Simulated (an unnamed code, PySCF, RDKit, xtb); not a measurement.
**Which structure has the formula C3H5KZn?**

Task: start from the formula C3H5KZn, draw up candidate structures, narrow them down in stages, and characterise the one that lies lowest at 298.15 K.

Plan: many cheap relaxations first (GFN2-xTB), then density-functional screening, relaxation at PBE0-D3(BJ)/def2-SVP, vibrations and a final energy. The numbers are computed, not measured.

4 further runs of the same task are left out: 4 set aside as unsound or not needed.

## Step 1: Candidates

All bonding patterns within simple valence rules are listed by program: one Lewis structure each, at most two rings and one unusual centre or charged pair. O–O, O–halogen and N–halogen bonds and N–N–N chains are not drawn. That gives 118 candidates.

c008 [ZnH][C@@H]1[CH+][K-][CH2]1; c028 [CH][C@H]([ZnH])[CH2][K]; c055 C[C@@H]1[Zn][C@@H]1[K]; c058 [CH3][Zn-]1[CH+][C@@H]1[K]; c060 C[C+]1[K-][C@@H]1[ZnH]; c062 [CH3][Zn][C@@H]1[CH+][K-]1; c066 C/[C]([ZnH])=[CH]\[K]; c069 [K][CH2][C][CH2][ZnH] (triplet); c073 [ZnH][K-][C+]1CC1; c084 C/C=[CH]\[Zn][K]; c088 [ZnH][CH2][C+]1[CH2][K-]1; c094 C/C=[CH]/[Zn][K]; c099 [CH][Zn][C@H](C)[K]; c102 C[CH2][Zn][C][K]; c116 [ZnH][C@@H]1C[CH+][K-]1; c117 [K][CH2][C][CH2][ZnH]; c136 CC[C][Zn][K] (triplet); c138 [CH][Zn][CH2][CH2][K]; c146 [K][CH2]C[C][ZnH]; c157 C/[C]([K])=[CH]\[ZnH]; c167 [CH][Zn][CH2][CH2][K] (triplet); c175 [K][C]1([ZnH])CC1; c185 [CH3][Zn][CH2][C][K]; c210 [CH+]1[CH2][Zn][CH2][K-]1; c216 [CH+]1[K-][CH2][CH2][Zn]1; c218 C[C@H]([ZnH])[C][K]; c223 CC[C][Zn][K]; c229 [K]/[CH]=C/[CH2][ZnH]; c235 [CH3][Zn][CH2][C][K] (triplet); c238 [ZnH][CH2][C@@H]1[CH+][K-]1; c242 [K][C]C[CH2][ZnH] (triplet); c249 [K]/[CH]=C\[CH2][ZnH]; c254 C[C][Zn][CH2][K] (triplet); c261 [CH]C[CH2][Zn][K] (triplet); c272 [CH][CH](C)[Zn][K] (triplet); c276 [K][CH+][Zn-]1[CH2][CH2]1; c282 [CH][CH2][Zn][CH2][K] (triplet); c295 [CH3][Zn]/[CH]=[CH]/[K]; c296 C=[C]([K])[CH2][ZnH]; c299 C=[C]([ZnH])[CH2][K]; and 78 more.

Candidates are built by distance geometry, with a force field where one applies, in up to four conformers (letters a to d). 10 starts with atoms placed at random are added, to find patterns that the rules miss.

## Step 2: Search with GFN2-xTB

All 190 starts are relaxed the same way. One of them, c477a (enumerated, embedded by distance geometry and UFF), in full:

start.xyz reads:

```xyz
10
c477a
C     -1.154357    -0.070319     2.345197
C      1.342663     1.254708     2.004715
C      2.411805     0.636520     2.582246
K      1.968932    -1.516732     3.895257
Zn    -0.108744     0.298195     2.266570
H     -2.101964     0.262729     1.933141
H     -0.904359    -1.084408     1.929565
H     -1.186958    -0.059416     3.432227
H      1.530925     2.177913     1.415983
H      3.404391     1.054513     2.526400
```

Run with:

```console
$ xtb start.xyz --gfn 2 --opt
```

Standard output (excerpt; [...] marks lines left out):

```text
* xtb version 6.7.1
[...]
          :  # basis functions                  25          :
[...]
          :  # electrons                        20          :
[...]
          :  Hamiltonian                  GFN2-xTB          :
[...]
          :  net charge                          0          :
          :  unpaired electrons                  0          :
[...]
   *** convergence criteria satisfied after 21 iterations ***
[...]
   *** GEOMETRY OPTIMIZATION CONVERGED AFTER 34 ITERATIONS ***
[...]
   *** convergence criteria satisfied after 3 iterations ***
[...]
         ::                     SUMMARY                     ::
         :::::::::::::::::::::::::::::::::::::::::::::::::::::
         :: total energy              -9.579567699819 Eh    ::
         :: gradient norm              0.000672391840 Eh/a0 ::
         :: HOMO-LUMO gap              0.991121948007 eV    ::
         ::.................................................::
         :: SCC energy                -9.718160266186 Eh    ::
         :: -> isotropic ES            0.071317405711 Eh    ::
         :: -> anisotropic ES          0.003675581493 Eh    ::
         :: -> anisotropic XC          0.006963086644 Eh    ::
         :: -> dispersion             -0.005577990626 Eh    ::
         :: repulsion energy           0.138592566368 Eh    ::
         :: add. restraining           0.000000000000 Eh    ::
         :: total charge              -0.000000000000 e     ::
         :::::::::::::::::::::::::::::::::::::::::::::::::::::
[...]
        10        2.0000           -0.2784368              -7.5767 (HOMO)
        11                         -0.2420137              -6.5855 (LUMO)
[...]
          | TOTAL ENERGY               -9.579567699819 Eh   |
          | GRADIENT NORM               0.000672391840 Eh/α |
          | HOMO-LUMO GAP               0.991121948007 eV   |
           -------------------------------------------------
[...]
```

## Step 3: What the search left

187 of the 190 relaxations converged; 63 ended on a minimum already found. 124 distinct structures remain, the lowest 22 here:

```csv
label,start,SMILES after,spin,energy (kcal/mol),note
c805a,drawn and random,[CH]1[CH2][K][Zn][CH2]1 ‡,singlet,0.0,bonds changed
c491a,drawn,[Zn][K]123[H][CH]1[CH][CH]2[H]3 ‡,singlet,5.6,bonds changed
c545a,drawn,[K][Zn][CH]1CC1,singlet,7.5,
c723a,drawn,C=[C](C)[Zn][K],singlet,11.8,bonds changed
c055b,drawn and random,[CH3][CH][CH][Zn][K] ‡,singlet,12.2,bonds changed
c890a,drawn,[CH3][CH][CH][Zn][K] ‡,singlet,12.2,bonds changed
c084a,drawn,C/C=[CH]\[Zn][K],singlet,12.7,
c563a,drawn,[CH3][C]1[CH][KH]1[Zn] ‡,singlet,15.8,bonds changed
c415b,drawn,[CH3][CH][CH][Zn][K] ‡,singlet,16.1,bonds changed
c874b,drawn,[CH3][CH][CH][Zn][K] ‡,singlet,16.2,bonds changed
c296a,drawn,[CH2][C][CH2].[KH][Zn] ‡,singlet,18.7,fell apart
c594a,drawn,[CH2][C]([CH3])[K][Zn] ‡,singlet,18.7,bonds changed
c055a,drawn,[CH3][CH][CH][K][Zn] ‡,singlet,20.6,bonds changed
c299a,drawn,[CH2][C]1[CH2][KH]1[Zn] ‡,singlet,21.2,bonds changed
c334b,drawn,[CH3][CH][CH][K][Zn] ‡,singlet,21.4,bonds changed
c571b,drawn,[CH3][CH][CH][K][Zn] ‡,singlet,21.4,bonds changed
c853,random,[CH2][C]1[CH]2[ZnH][KH]12 ‡,singlet,25.7,
c649b,drawn,[CH][C][CH3].[K][ZnH] ‡,singlet,28.5,fell apart
c649a,drawn,[CH][C][CH3].[K][ZnH] ‡,singlet,28.6,loosely bound
c315a,drawn,[CH][C][CH3].[K][ZnH] ‡,singlet,28.8,fell apart
c060a,drawn,[CH3][C][CH]1[K][ZnH]1 ‡,singlet,29.1,bonds changed
c249b,drawn,[H]1[CH]2[CH][CH]3[K]1[ZnH]23 ‡,singlet,30.4,bonds changed
```

‡ marks the bonded skeleton alone, with all bonds drawn single: no Lewis structure was assigned that passes a check against the bond lengths.

GFN2-xTB has no spin polarisation, so it can't rank spin states and is rough for open shells.

## Step 4: Second filter: single points

A choice of the minima (the low ones first, few conformers of a pattern, up to a cap) and the lowest that fell apart get a single point at r2SCAN-D4/def2-SVP on the tight-binding geometry, and one at HF/STO-3G for comparison. The lowest singlets are also tried as triplets at the same geometry (label ending in t). Within 25 kcal/mol but not screened, among others: c415b, c874b. The first, c805a:

input.yaml reads:

```yaml
crystal:
  periodic: [false, false, false]
  atoms:
    - {symbol: C, position_ang: [-0.438390, -0.126321, 3.087495]}
    - {symbol: C, position_ang: [0.656668, 0.688861, 3.051450]}
    - {symbol: C, position_ang: [1.099020, 1.444485, 1.951419]}
    - {symbol: K, position_ang: [0.539223, -2.757002, 1.736262]}
    - {symbol: Zn, position_ang: [1.893175, -0.362464, 0.880349]}
    - {symbol: H, position_ang: [-1.229041, 0.009661, 2.358319]}
    - {symbol: H, position_ang: [1.330864, 0.639724, 3.908651]}
    - {symbol: H, position_ang: [-0.731819, -0.594923, 4.017179]}
    - {symbol: H, position_ang: [1.798661, 2.241114, 2.171365]}
    - {symbol: H, position_ang: [0.323505, 1.744496, 1.248781]}
basis:
  gaussian:
    orbitals: def2-SVP
hamiltonian:
  xc: {name: r2SCAN}
  dispersion: d4
scf:
  lower_state_search: off
```

Run with:

```console
$ dft run input.yaml --threads 2 --pin off --max-ram 4350MiB --events-out events.jsonl --progress --plain --runs-dir runs
```

Standard output (excerpt; [...] marks lines left out):

```text
Warning: RAYON_NUM_THREADS=2 ignored (pool sized by the plan → 2); use --threads N
Functional definition: r2SCAN
  name "r2SCAN"
[...]
1398 factors; their error is unknown
[...]
mean field -67921.25662816 eV, -2496.0601424035 hartree, gradient 7.5e-6 eV, S^2 0.000000; 0 other end points of the search recorded, 0 dependent functions left out
reference -67921.25665191 eV, -2496.0601432765 hartree; 36, 36 occupied and 86, 86 virtual orbitals, 1398 factors
Total energy: -67921.31308107 eV, -2496.0622170096 hartree
Checks for a lower state left out: stability, starts, cluster_reference, orbital_swaps, neighbouring_geometries, increment
```

Run time: 4.8 s. Hardware: 2 threads of Arm Neoverse V1, shared host.

Relative energies in kcal/mol, each column from its lowest structure that stays in one piece:

```csv
label,SMILES,spin,GFN2-xTB,HF/STO-3G,r2SCAN-D4/def2-SVP
c805a,[CH]1[CH2][K][Zn][CH2]1 ‡,singlet,0.0,14.2,0.0
c084a,C/C=[CH]\[Zn][K],singlet,12.7,11.9,9.2
c723a,C=[C](C)[Zn][K],singlet,11.8,11.2,11.1
c890a,[CH3][CH][CH][Zn][K] ‡,singlet,12.2,4.4,11.5
c055b,[CH3][CH][CH][Zn][K] ‡,singlet,12.2,4.6,11.8
c334b,[CH3][CH][CH][K][Zn] ‡,singlet,21.4,22.5,17.9
c545a,[K][Zn][CH]1CC1,singlet,7.5,0.0,18.1
c571b,[CH3][CH][CH][K][Zn] ‡,singlet,21.4,27.7,18.6
c055a,[CH3][CH][CH][K][Zn] ‡,singlet,20.6,29.2,18.6
c491a,[Zn][K]123[H][CH]1[CH][CH]2[H]3 ‡,singlet,5.6,32.7,19.9
c594a,[CH2][C]([CH3])[K][Zn] ‡,singlet,18.7,28.9,21.2
c805at,[CH]1[CH2][K][Zn][CH2]1 ‡,triplet,–,–,44.5
c084at,C/C=[CH]\[Zn][K],triplet,–,–,47.2
c723at,C=[C](C)[Zn][K],triplet,–,–,48.0
c296a,[CH2][C][CH2].[KH][Zn] ‡,singlet,18.7,137.6,77.1
c299a,[CH2][C]1[CH2][KH]1[Zn] ‡,singlet,21.2,138.1,82.3
c563a,[CH3][C]1[CH][KH]1[Zn] ‡,singlet,15.8,122.6,84.7
```

‡ marks the bonded skeleton alone, with all bonds drawn single: no Lewis structure was assigned that passes a check against the bond lengths.

Measured from c805a, GFN2-xTB misplaces c563a by 69 kcal/mol against r2SCAN-D4/def2-SVP, so minima dropped on its energies alone could hide the lowest isomer.

## Step 5: Relaxing the best candidates

6 candidates are relaxed at PBE0-D3(BJ)/def2-SVP (chosen among the lowest in one piece). The first, c805a:

input.yaml, as its differences from that of step 4:

```diff
@@ -1 +1,4 @@
+basis:
+  gaussian:
+    orbitals: def2-SVP
 crystal:
@@ -13,9 +16,8 @@
     - {symbol: H, position_ang: [0.323505, 1.744496, 1.248781]}
-basis:
-  gaussian:
-    orbitals: def2-SVP
 hamiltonian:
-  xc: {name: r2SCAN}
-  dispersion: d4
+  xc: pbe0
+  dispersion: d3bj
 scf:
-  lower_state_search: off
+  lower_state_search: "off"
+relax:
+  f_tol: 0.003
```

Run with:

```console
$ dft run input.yaml --threads 2 --pin off --max-ram 4350MiB --events-out events.jsonl --progress --plain --runs-dir runs
```

Standard output (excerpt; [...] marks lines left out):

```text
Warning: RAYON_NUM_THREADS=2 ignored (pool sized by the plan → 2); use --threads N
[...]
Functional definition: PBE0
  name "PBE0"
[...]
1328 factors; integrals over basis functions are off by at most 2.6e-4 eV
[...]
mean field -67909.37025997 eV, -2495.6233264295 hartree, gradient 1.1e-6 eV, S^2 0.000000; 0 other end points of the search recorded, 0 dependent functions left out
[...]
Atom 6 at     1.319922     0.607686     3.896196 Å, force    -0.000419     0.000287    -0.001335 eV/Å
Atom 7 at    -0.735400    -0.629505     4.054954 Å, force     0.000449    -0.000191    -0.000712 eV/Å
Atom 8 at     1.853280     2.217318     2.171609 Å, force    -0.000617    -0.000261    -0.000233 eV/Å
Atom 9 at     0.356155     1.770616     1.203956 Å, force     0.000366    -0.000248     0.000222 eV/Å
Dipole moment:    -0.370525    -1.218210     0.231819 e Å
Checks for a lower state left out: stability, starts, cluster_reference, orbital_swaps, neighbouring_geometries, increment
```

It took 33 s on 2 threads of Arm Neoverse V1, shared host.

Energy change by step (eV): 0.0000, -0.1475, -0.1571, -0.1584, -0.1592, -0.1594, -0.1594, -0.1594, -0.1594.

After the run. Bond lengths: C1–C2 1.379 Å, C2–C3 1.421 Å, C1–K4 3.048 Å, C3–Zn5 2.201 Å, K4–Zn5 3.184 Å, C1–H6 1.097 Å, C2–H7 1.101 Å, C1–H8 1.095 Å, C3–H9 1.096 Å, C3–H10 1.100 Å. Some angles: C1–C2–C3 129.1°, C2–C1–K4 103.7°, C2–C3–Zn5 97.3°, C1–K4–Zn5 66.0°, C3–Zn5–K4 103.2°, C1–C2–H7 115.3°, C3–C2–H7 115.2°, C2–C1–H6 120.5°, C2–C1–H8 119.9°, K4–C1–H6 90.6°.

## Step 6: Ranking at PBE0-D3(BJ)/def2-SVP

```csv
label,spin,r2SCAN-D4/def2-SVP (kcal/mol),"PBE0-D3(BJ)/def2-SVP, relaxed (kcal/mol)",time,note
c805a,singlet,0.0,0.0,33 s,
c084a,singlet,9.2,5.8,43 s,
c055b,singlet,11.8,5.9,51 s,same minimum as c890a
c890a,singlet,11.5,5.9,52 s,
c723a,singlet,11.1,6.4,55 s,
c334b,singlet,17.9,14.4,59 s,rearranged to [CH3][CH]1[CH]2[Zn][K]12 ‡
```

‡ marks the bonded skeleton alone, with all bonds drawn single: no Lewis structure was assigned that passes a check against the bond lengths.

c805a: Bond lengths: C1–C2 1.379 Å, C2–C3 1.421 Å, C1–K4 3.048 Å, C3–Zn5 2.201 Å, K4–Zn5 3.184 Å, C1–H6 1.097 Å, C2–H7 1.101 Å, C1–H8 1.095 Å, C3–H9 1.096 Å, C3–H10 1.100 Å. Some angles: C1–C2–C3 129.1°, C2–C1–K4 103.7°, C2–C3–Zn5 97.3°, C1–K4–Zn5 66.0°, C3–Zn5–K4 103.2°, C1–C2–H7 115.3°, C3–C2–H7 115.2°, C2–C1–H6 120.5°, C2–C1–H8 119.9°, K4–C1–H6 90.6°.

c084a: Bond lengths: C1–C2 1.499 Å, C2–C3 1.342 Å, C3–Zn5 2.012 Å, K4–Zn5 3.260 Å, C1–H6 1.104 Å, C1–H7 1.102 Å, C1–H8 1.104 Å, C2–H9 1.104 Å, C3–H10 1.103 Å. Some angles: C1–C2–C3 125.3°, C2–C3–Zn5 125.3°, C3–Zn5–K4 178.3°, C1–C2–H9 114.1°, C3–C2–H9 120.6°, C2–C1–H6 111.7°, C2–C1–H7 111.2°, C2–C1–H8 111.7°, C2–C3–H10 115.0°, Zn5–C3–H10 119.7°.

c055b: Bond lengths: C1–C2 1.499 Å, C2–C3 1.343 Å, C3–Zn5 2.003 Å, K4–Zn5 3.257 Å, C1–H6 1.101 Å, C1–H7 1.104 Å, C1–H8 1.104 Å, C2–H9 1.104 Å, C3–H10 1.105 Å. Some angles: C1–C2–C3 126.9°, C2–C3–Zn5 121.8°, C3–Zn5–K4 177.2°, C1–C2–H9 113.8°, C3–C2–H9 119.3°, C2–C1–H6 111.3°, C2–C1–H7 111.5°, C2–C1–H8 111.4°, C2–C3–H10 115.2°, Zn5–C3–H10 123.0°.

c890a: Bond lengths: C1–C2 1.499 Å, C2–C3 1.343 Å, C3–Zn5 2.003 Å, K4–Zn5 3.257 Å, C1–H6 1.101 Å, C1–H7 1.104 Å, C1–H8 1.104 Å, C2–H9 1.104 Å, C3–H10 1.105 Å. Some angles: C1–C2–C3 126.9°, C2–C3–Zn5 121.7°, C3–Zn5–K4 177.2°, C1–C2–H9 113.8°, C3–C2–H9 119.3°, C2–C1–H6 111.3°, C2–C1–H7 111.4°, C2–C1–H8 111.5°, C2–C3–H10 115.2°, Zn5–C3–H10 123.0°.

## Step 7: Vibrations and thermal terms

The lowest few in one piece go on as finalists (c334b drops out). Harmonic vibrations at PBE0-D3(BJ)/def2-SVP test each finalist and give the zero-point energy and the thermal terms. The first, c805a:

input.yaml reads:

```yaml
crystal:
  periodic: [false, false, false]
  atoms:
    - {symbol: C, position_ang: [-0.474092, -0.146455, 3.107554]}
    - {symbol: C, position_ang: [0.637245, 0.666083, 3.034592]}
    - {symbol: C, position_ang: [1.102612, 1.451639, 1.945884]}
    - {symbol: K, position_ang: [0.459339, -2.761554, 1.849554]}
    - {symbol: Zn, position_ang: [1.999555, -0.187095, 0.782845]}
    - {symbol: H, position_ang: [-1.276750, -0.061103, 2.364126]}
    - {symbol: H, position_ang: [1.319922, 0.607686, 3.896196]}
    - {symbol: H, position_ang: [-0.735400, -0.629505, 4.054954]}
    - {symbol: H, position_ang: [1.853280, 2.217318, 2.171609]}
    - {symbol: H, position_ang: [0.356155, 1.770616, 1.203956]}
basis:
  gaussian: {orbitals: def2-SVP}
total_charge: 0
hamiltonian: {xc: pbe0, dispersion: d3bj}
scf: {lower_state_search: "off"}
phonons: {}
```

Run with:

```console
$ dft run input.yaml --threads 2 --pin off --max-ram 4350MiB --events-out events.jsonl --progress --plain --runs-dir runs
```

Standard output (excerpt; [...] marks lines left out):

```text
Warning: RAYON_NUM_THREADS=2 ignored (pool sized by the plan → 2); use --threads N
[... 2 set-up lines as earlier in the session ...]
[...]
1330 factors; integrals over basis functions are off by at most 3.2e-4 eV
[...]
mean field -67909.53204844 eV, -2495.6292720460 hartree, gradient 1.1e-6 eV, S^2 0.000000; 0 other end points of the search recorded, 0 dependent functions left out
[...]
Atom 9 at     0.356155     1.770616     1.203956 Å, force     0.000483    -0.000104     0.000141 eV/Å
Dipole moment:    -0.370522    -1.218212     0.231822 e Å
Vibrations: 59.59 72.95 128.01 165.14 248.51 310.00 424.69 628.19 686.41 712.75 836.53 949.90 1001.77 1048.50 1233.27 1281.50 1393.27 1468.10 1607.31 3106.10 3120.27 3129.79 3209.13 3225.93 cm⁻¹, zero-point energy 1.862714 eV
Checks for a lower state left out: stability, starts, cluster_reference, orbital_swaps, neighbouring_geometries, increment
```

Wall time 3.3 min (2 threads of Arm Neoverse V1, shared host).

## Step 8: Zero-point energy and free-energy terms

At 298.15 K and 1 atm, ideal gas, rigid rotor and harmonic oscillator:

```csv
label,SMILES,spin,point group,lowest mode (cm⁻¹),zero-point (kcal/mol),G − E (kcal/mol)
c805a,[CH]1[CH2][K][Zn][CH2]1 ‡,singlet,C1,60,43.0,21.3
c084a,C/C=[CH]\[Zn][K],singlet,Cs,40,43.4,21.6
c890a,[CH3][CH][CH][Zn][K] ‡,singlet,Cs,34,43.4,21.5
c723a,C=[C](C)[Zn][K],singlet,Cs,38,43.2,21.3
```

Chiral structures get −RT ln 2 for their mirror image.

‡ marks the bonded skeleton alone, with all bonds drawn single: no Lewis structure was assigned that passes a check against the bond lengths.

## Step 9: Energies at the top level

Each finalist gets a single point at CCSD(T)/def2-SVP + MP2/def2-TZVPP - MP2/def2-SVP.

c805a, CCSD(T)/def2-SVP:

input.yaml, as its differences from that of step 7:

```diff
@@ -14,6 +14,6 @@
 basis:
-  gaussian: {orbitals: def2-SVP}
-total_charge: 0
-hamiltonian: {xc: pbe0, dispersion: d3bj}
-scf: {lower_state_search: "off"}
-phonons: {}
+  gaussian:
+    orbitals: def2-SVP
+correlation:
+  method: ccsd_t
+  frozen_orbitals: {K: 5, H: 0, Zn: 5, C: 1}
```

Run with:

```console
$ dft run input.yaml --threads 2 --pin off --max-ram 4350MiB --events-out events.jsonl --progress --plain --runs-dir runs
```

Standard output (excerpt; [...] marks lines left out):

```text
Warning: RAYON_NUM_THREADS=2 ignored (pool sized by the plan → 2); use --threads N
Functional definition: HF
  name "HF"
[...]
1223 factors; integrals over basis functions are off by at most 1.4e-3 eV
[...]
mean field -67838.45640830 eV, -2493.0172904476 hartree, gradient 2.9e-6 eV, S^2 0.000000; 1 other end points of the search recorded, 0 dependent functions left out
13 core orbitals not correlated: weight in the atoms' cores, before any rotation towards them, 1.000 or more for the frozen orbitals, at most 0.000 for the correlated occupied ones
reference -67838.45640830 eV, -2493.0172904476 hartree; 23, 23 occupied and 86, 86 virtual orbitals, 1223 factors
second order -22.90435340 eV of doubles, -0.00000000 eV of singles
cycle   1  -22.45136195 eV  change    4.5e-1 eV  update   1.3e-1
[...]
cycle  12  -23.30383631 eV  change    7.7e-7 eV  update   2.3e-5
perturbative correction -0.82822809 eV, -0.0304368210 hartree
Total energy: -67862.58847270 eV, -2493.9041274570 hartree
```

It took 37 s on 2 threads of Arm Neoverse V1, shared host; peak memory 0.78 GiB.

## Step 10: c805a at MP2/def2-TZVPP

input.yaml, as its differences from that of step 9:

```diff
@@ -14,6 +14,3 @@
 basis:
-  gaussian:
-    orbitals: def2-SVP
-correlation:
-  method: ccsd_t
-  frozen_orbitals: {K: 5, H: 0, Zn: 5, C: 1}
+  gaussian: {orbitals: def2-TZVPP}
+correlation: {method: mp2, frozen_orbitals: {K: 5, H: 0, Zn: 5, C: 1}}
```

Run with:

```console
$ dft run input.yaml --threads 2 --pin off --max-ram 4350MiB --events-out events.jsonl --progress --plain --runs-dir runs
```

Standard output (excerpt; [...] marks lines left out):

```text
Warning: RAYON_NUM_THREADS=2 ignored (pool sized by the plan → 2); use --threads N
[... 2 set-up lines as earlier in the session ...]
[...]
1729 factors; integrals over basis functions are off by at most 7.2e-4 eV
[...]
mean field -67850.67487800 eV, -2493.4663109273 hartree, gradient 3.4e-6 eV, S^2 0.000000; 0 other end points of the search recorded, 0 dependent functions left out
13 core orbitals not correlated: weight in the atoms' cores, before any rotation towards them, 1.000 or more for the frozen orbitals, at most 0.000 for the correlated occupied ones
reference -67850.67487800 eV, -2493.4663109273 hartree; 23, 23 occupied and 224, 224 virtual orbitals, 1729 factors
second order -41.22995947 eV of doubles, -0.00000000 eV of singles
Total energy: -67891.90483748 eV, -2494.9814839913 hartree
```

Wall time 12 s (2 threads of Arm Neoverse V1, shared host); peak memory 0.76 GiB.

## Step 11: c084a at CCSD(T)/def2-SVP

input.yaml reads:

```yaml
crystal:
  periodic: [false, false, false]
  atoms:
    - symbol: C
      position_ang: [-2.279534, 0.827596, 0.595653]
    - symbol: C
      position_ang: [-1.217757, 0.553185, 1.617000]
    - symbol: C
      position_ang: [0.045993, 1.002358, 1.563234]
    - symbol: K
      position_ang: [2.134082, 4.008004, -2.230803]
    - symbol: Zn
      position_ang: [0.811246, 2.149364, 0.098470]
    - symbol: H
      position_ang: [-3.147483, 1.346448, 1.039325]
    - symbol: H
      position_ang: [-1.892779, 1.455320, -0.223883]
    - symbol: H
      position_ang: [-2.669856, -0.105539, 0.152611]
    - symbol: H
      position_ang: [-1.555481, -0.073771, 2.461010]
    - symbol: H
      position_ang: [0.685299, 0.696343, 2.408625]
basis:
  gaussian:
    orbitals: def2-SVP
correlation:
  method: ccsd_t
  frozen_orbitals: {K: 5, H: 0, Zn: 5, C: 1}
```

Run with:

```console
$ dft run input.yaml --threads 2 --pin off --max-ram 4350MiB --events-out events.jsonl --progress --plain --runs-dir runs
```

Standard output (excerpt; [...] marks lines left out):

```text
Warning: RAYON_NUM_THREADS=2 ignored (pool sized by the plan → 2); use --threads N
[... 2 set-up lines as earlier in the session ...]
[...]
1225 factors; integrals over basis functions are off by at most 1.1e-3 eV
[...]
mean field -67838.54160819 eV, -2493.0204214860 hartree, gradient 2.7e-6 eV, S^2 0.000000; 0 other end points of the search recorded, 0 dependent functions left out
13 core orbitals not correlated: weight in the atoms' cores, before any rotation towards them, 1.000 or more for the frozen orbitals, at most 0.000 for the correlated occupied ones
reference -67838.54160819 eV, -2493.0204214860 hartree; 23, 23 occupied and 86, 86 virtual orbitals, 1225 factors
second order -22.67232760 eV of doubles, -0.00000000 eV of singles
cycle   1  -22.29849838 eV  change    3.7e-1 eV  update   1.3e-1
[...]
cycle  12  -23.16593043 eV  change    8.9e-7 eV  update   1.6e-5
perturbative correction -0.78291833 eV, -0.0287717180 hartree
Total energy: -67862.49045696 eV, -2493.9005254450 hartree
```

It took 36 s on 2 threads of Arm Neoverse V1, shared host; peak memory 0.78 GiB.

[end of part 1 of 2]
